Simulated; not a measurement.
**GaS (quartet): from Hartree-Fock to the top rungs, cc-pVTZ**

An exercise on one series of results from a longer session: the logs are not shown, and one member is left open.

The runs use an electronic-structure code, Gaussian basis; cc-pVTZ, core rule «outside noble gas», up to 19 orbitals frozen.

To be run: UHF; CCSD(T) on ROHF; CCSD(T) on UHF; BCCD(T) on ROHF; CISD; CCSDT(Q) on ROHF; CCSDT(Q) on UHF.

26 further runs of the same task are left out: 9 for a known fault of the program, 5 that didn't finish, 12 set aside as unsound or not needed.

## The geometry

The geometry is a PBE0/def2-TZVP stationary point (not a proven minimum) of the parent state, kept for this charge and spin. No spin-orbit coupling is included. The filled d shell of Ga may be among the frozen orbitals whatever the setting's name suggests; the logs give the count.

2 atoms, charge 0, spin multiplicity 4.

Atoms are counted from 1 here; the program's logs count them from 0.

Bond lengths: S1–Ga2 2.071 Å.

Set-up of the first run:

File in.yaml:

```yaml
crystal:
  periodic: [false, false, false]
  atoms:
    - {symbol: S, position_ang: [0.000000, 0.000000, 0.000000]}
    - {symbol: Ga, position_ang: [0.000000, 0.000000, 2.070500]}
basis:
  gaussian: {orbitals: cc-pVTZ}
magnetization: {spin_polarized: true, initial_magnetization: 3}
hamiltonian: {xc: hf}
output: {orbitals: {seedname: orbitals}}
```

Launch:

```sh
> dft run in.yaml --threads 1 --pin off --events-out ev --progress --plain --max-ram 2393MiB
```

Steps of the session up to this table: UHF; CCSD(T) on ROHF; CCSD(T) on UHF; BCCD(T) on ROHF; CISD; CCSDT(Q) on ROHF; CCSDT(Q) on UHF.

One table of the session follows, with a row left open; its other results are not shown here.

| method | from RCCSDT(Q) (kcal/mol) |
| --- | --- |
| RHF | +134.88 |
| UHF | +130.32 |
| RMP2 | ? |
| UMP2 | +24.84 |
| RCCSD | +9.14 |
| UCCSD | +8.57 |
| RCCSD(T) | +3.30 |
| UCCSD(T) | +2.90 |
| BCCD(T) | +3.32 |
| RCCSDT | +1.26 |
| UCCSDT | +0.93 |
| RCCSDT(Q) | 0 |
| UCCSDT(Q) | -0.24 |

Estimate the missing values for RMP2.

**Answer.** from RCCSDT(Q) (kcal/mol): +24.79. In the column «from RCCSDT(Q) (kcal/mol)» it lies between RCCSD (+9.14) and UMP2 (+24.84).

Timing: 7 timed runs behind this (inputs of 2 atoms) took 6.5 s to 3.5 min of wall time each (median 47 s), on one thread of Arm Neoverse N1. For example: BCCD(T)/cc-pVTZ, 35 s; CCSD(T)/cc-pVTZ (2 runs), 47 s each; CCSDT(Q)/cc-pVTZ (2 runs), 3.2 to 3.5 min each. This isn't a like-for-like benchmark. The hosts were shared, and the program was a development build.
